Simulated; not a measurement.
# HfTe2PdS2: the cost of one run

Method: DFT PBE+D3(BJ), scalar-relativistic, plane waves, PAW.

3 further runs of the same task are left out: 1 that didn't finish, 2 set aside as unsound or not needed.

## 1. The starting structure

Symmetry: P3m1, No. 156, trigonal system. Conventional cell: a = 3.504 Å, b = 3.504 Å, c = 24.342 Å, α = 90.00°, β = 90.00°, γ = 120.00°. Around Hf (site symmetry 3m) lie 6 S at 2.56 Å. S (site symmetry 3m) has 3 Hf at 2.56 Å as nearest neighbours. Pd (site symmetry 3m) is surrounded by 6 Te at 2.74 Å. Te (site symmetry 3m) has 3 Pd at 2.74 Å as nearest neighbours.

As a file:

```cif
data_structure
_symmetry_space_group_name_H-M 'P 1'
_symmetry_Int_Tables_number 1
_cell_length_a 3.5045
_cell_length_b 3.5045
_cell_length_c 24.3423
_cell_angle_alpha 90.000
_cell_angle_beta 90.000
_cell_angle_gamma 120.000
_cell_volume 258.91
loop_
_atom_site_label
_atom_site_type_symbol
_atom_site_fract_x
_atom_site_fract_y
_atom_site_fract_z
_atom_site_occupancy
Hf1 Hf 0.00000 0.00000 0.24936 1
S1 S 0.33333 0.66666 0.31385 1
S2 S 0.33333 0.66666 0.18486 1
Pd1 Pd 0.00000 0.00000 0.53944 1
Te1 Te 0.33333 0.66666 0.61549 1
Te2 Te 0.33333 0.66666 0.46339 1
```

## 2. Setting up the map

Atoms count from 1 in the order of the input.

The upper layer of a bilayer is slid over the lower one; relaxed at each slide: nothing; the origin of the map has Te6 above S2; the distance between the facing planes is held at 3.64 Å.

The axes are (1) slide of the upper layer along the first cell vector, from Te6 above S2: 6 values from 0.000 to 0.833, periodic; (2) slide of the upper layer along the second cell vector, from Te6 above S2: 6 values from 0.000 to 0.833, periodic.

Nothing else is relaxed. Points are written as (first, second).

The two vectors of the plane (Å): (3.505, 0.000, 0.000); (-1.752, 3.035, 0.000).

## 3. Point (0/6, 0/6) of the map's two axes

input.yaml reads:

```yaml
crystal:
  lattice:
    - [3.5044934037, 0.0, 0.0]
    - [-1.7522467018, 3.034980315, 0.0]
    - [0.0, 0.0, 24.34225457]
  atoms:
    - { symbol: Hf, position: [0.0, 0.0, 0.2493595387] }
    - { symbol: S, position: [0.3333333333, 0.6666666667, 0.3138553465] }
    - { symbol: S, position: [0.3333333333, 0.6666666667, 0.184863731] }
    - { symbol: Pd, position: [0.0, 0.0, 0.539436502] }
    - { symbol: Te, position: [0.3333333333, 0.6666666667, 0.6154834396] }
    - { symbol: Te, position: [0.3333333333, 0.6666666667, 0.4633895644] }
basis:
  ecutwfc: 420
kpoints:
  mp_grid: { grid: [12, 12, 1] }
hamiltonian:
  xc: pbe
  dispersion: d3bj
scf:
  occupations: { method: gaussian, width: 0.1 }
output:
  forces: true
  eigenvalues: true
efield:
  axis: 3
  dipole_correction: true
  ramp_width: 0.04
```

The run is started by

```sh
dft run input.yaml --threads 1 --pin off --max-ram 3072MiB --backend cpu --events-out ev --progress --plain --runs-dir out
```

What time and memory should one allow on 1 thread of Arm Neoverse V1, shared host?

About 26 s, with a peak of 0.56 GiB.
